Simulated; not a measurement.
**CH4AlFOS: rigid torsion scan from a Python script**

The task is a rigid torsion scan, for CH4AlFOS.

Computed with the Python package of the program. Level of theory: Hartree-Fock/cc-pVDZ.

## 1. The structure

Bond lengths: F1–C2 1.439 Å, C2–S3 1.803 Å, C2–O4 1.342 Å, O4–Al5 1.909 Å, C2–H6 1.129 Å, S3–H7 1.406 Å, Al5–H8 1.576 Å, Al5–H9 1.620 Å. Angles: F1–C2–S3 107.7°, F1–C2–O4 111.4°, F1–C2–H6 111.3°, S3–C2–O4 106.1°, S3–C2–H6 106.7°, O4–C2–H6 113.2°, C2–S3–H7 94.3°, C2–O4–Al5 110.4°, O4–Al5–H8 119.2°, O4–Al5–H9 120.9°, H8–Al5–H9 119.6°.

The script holds or builds the structure itself.

## 2. Script

Contents of ch4alfos_torsion.py:

```python
# -*- coding: utf-8 -*-
"""Energy of CH4AlFOS as one group turns about a bond."""

import dft
from ase import Atoms


def main():
    atoms = Atoms(["F", "C", "S", "O", "Al", "H", "H", "H", "H"], positions=[
        [1.2747, -0.6557, 0.9316],
        [0.7947, 0.3113, -0.0204],
        [2.1153, 0.6111, -1.2114],
        [-0.2421, -0.1671, -0.7253],
        [-1.8097, -0.2394, 0.3611],
        [0.5755, 1.3011, 0.4763],
        [2.2299, -0.7398, -1.5856],
        [-2.0795, -1.5225, 1.2361],
        [-2.7704, 1.0547, 0.5207],
    ])

    # start the scan from a relaxed geometry
    first = dft.Crystal.molecule_from_ase(atoms).calculation()
    first = first.basis(gaussian="cc-pVDZ")
    first = first.functional("hf")
    first = first.relax(force_tolerance=0.02, max_steps=80)
    atoms.positions = first.run().report["positions_ang"]

    start = atoms.get_dihedral(1, 3, 4, 7)
    energies = {}
    for turn in range(0, 360, 40):
        turned = atoms.copy()
        turned.set_dihedral(1, 3, 4, 7, start + turn, indices=[4, 7, 8])
        model = (
            dft.Crystal.molecule_from_ase(turned).calculation()
            .basis(gaussian="cc-pVDZ")
            .functional("hf")
        )
        energies[round((start + turn) % 360)] = model.run().report["free_energy_ev"]
    floor = min(energies.values())
    print("dihedral C1-O3-Al4-H7 (deg)   E - E(min) (kJ/mol)")
    for angle, e in sorted(energies.items()):
        print(f"{angle:8d} {96.485332 * (e - floor):14.3f}  " + "#" * int(30 * (e - floor) / max(max(energies.values()) - floor, 1e-9)))


if __name__ == "__main__":
    main()
```

## 3. What the engine is handed

The engine receives this input (first run):

```yaml
crystal:
  periodic: [false, false, false]
  atoms:
    - { symbol: F, position_ang: [1.2747, -0.6557, 0.9316] }
    - { symbol: C, position_ang: [0.7947, 0.3113, -0.0204] }
    - { symbol: S, position_ang: [2.1153, 0.6111, -1.2114] }
    - { symbol: O, position_ang: [-0.2421, -0.1671, -0.7253] }
    - { symbol: Al, position_ang: [-1.8097, -0.2394, 0.3611] }
    - { symbol: H, position_ang: [0.5755, 1.3011, 0.4763] }
    - { symbol: H, position_ang: [2.2299, -0.7398, -1.5856] }
    - { symbol: H, position_ang: [-2.0795, -1.5225, 1.2361] }
    - { symbol: H, position_ang: [-2.7704, 1.0547, 0.5207] }
basis:
  gaussian:
    orbitals: cc-pVDZ
hamiltonian:
  xc: hf
relax:
  f_tol: 0.02
  max_steps: 80
```

## 4. Launch

Run with:

```
> python ch4alfos_torsion.py
```

Standard output:

```text
dihedral C1-O3-Al4-H7 (deg)   E - E(min) (kJ/mol)
       3          4.754  #############
      43          3.503  #########
      83          9.126  ########################
     123         10.479  ############################
     163          4.674  ############
     203          0.000
     243          4.799  #############
     283         10.960  ##############################
     323         10.795  #############################
```

Wall time 77 s (1 thread of Arm Neoverse V1, shared host); peak memory 0.27 GiB.

## 5. Path of the relaxation of run 0

Step by step:

```csv
step,E - E(step 1) (eV),largest force component (eV/Å)
1,0.0000,2.7364
2,-0.5454,1.2111
3,-0.6996,0.5228
4,-0.7878,0.3833
5,-0.8322,0.2049
6,-0.8686,0.1047
7,-0.8869,0.2140
8,-0.8769,0.4499
9,-0.9012,0.1316
10,-0.9109,0.1237
11,-0.9236,0.0684
12,-0.9300,0.1645
13,-0.9309,0.3217
14,-0.9348,0.1139
15,-0.9354,0.1117
16,-0.9361,0.0304
17,-0.9348,0.0998
18,-0.9363,0.0119
19,-0.9364,0.0090
```

Step 1 is the start. Steps 8, 17 were tried and not accepted.

Before: Bond lengths: F1–C2 1.439 Å, C2–S3 1.803 Å, C2–O4 1.342 Å, O4–Al5 1.909 Å, C2–H6 1.129 Å, S3–H7 1.406 Å, Al5–H8 1.576 Å, Al5–H9 1.620 Å. Angles: F1–C2–S3 107.7°, F1–C2–O4 111.4°, F1–C2–H6 111.3°, S3–C2–O4 106.1°, S3–C2–H6 106.7°, O4–C2–H6 113.2°, C2–S3–H7 94.3°, C2–O4–Al5 110.4°, O4–Al5–H8 119.2°, O4–Al5–H9 120.9°, H8–Al5–H9 119.6°.

After: Bond lengths: F1–C2 1.372 Å, C2–S3 1.816 Å, C2–O4 1.344 Å, O4–Al5 1.741 Å, C2–H6 1.089 Å, S3–H7 1.338 Å, Al5–H8 1.572 Å, Al5–H9 1.574 Å. Angles: F1–C2–S3 110.2°, F1–C2–O4 108.2°, F1–C2–H6 106.3°, S3–C2–O4 112.6°, S3–C2–H6 106.2°, O4–C2–H6 113.1°, C2–S3–H7 95.7°, C2–O4–Al5 132.3°, O4–Al5–H8 114.5°, O4–Al5–H9 119.5°, H8–Al5–H9 125.9°.

Run 0 is this relaxation; the runs after it count from 1.

## 6. What each run gave

From the records of these 9 runs:

```
run  turn (°)  energy from run 1 (eV)  SCF cycles  CPU time (s)
  1         0                  0.0000          13           1.4
  2        40                  0.0497          13           1.4
  3        80                  0.1136          13           1.4
  4       120                  0.1119          13           1.4
  5       160                  0.0493          13           1.4
  6       200                  0.0363          13           1.4
  7       240                  0.0946          13           1.4
  8       280                  0.1086          13           1.4
  9       320                  0.0484          13           1.4
```

## 7. Results

```
              quantity     value
         runs compared         9
       range of energy  0.114 eV
lowest point, turn (°)         0
```

**Reading.** The lowest point lies at a turn of 0°, the highest 0.114 eV (11.0 kJ/mol) above it at 80°. The grid can miss the true lowest and highest points, and the rest of the molecule is held rigid. Run 0: The relaxation took 16 moves; the largest shift is 1.416 Å, of atom 8 (H). So large a move can change the bonding: the results belong to the relaxed structure. The scan is rigid and the energies are electronic, in a modest basis. With rigid groups the curve can differ much from the relaxed path, the start wasn't checked as a minimum of this torsion, and equivalent turns needn't return to the same energy.
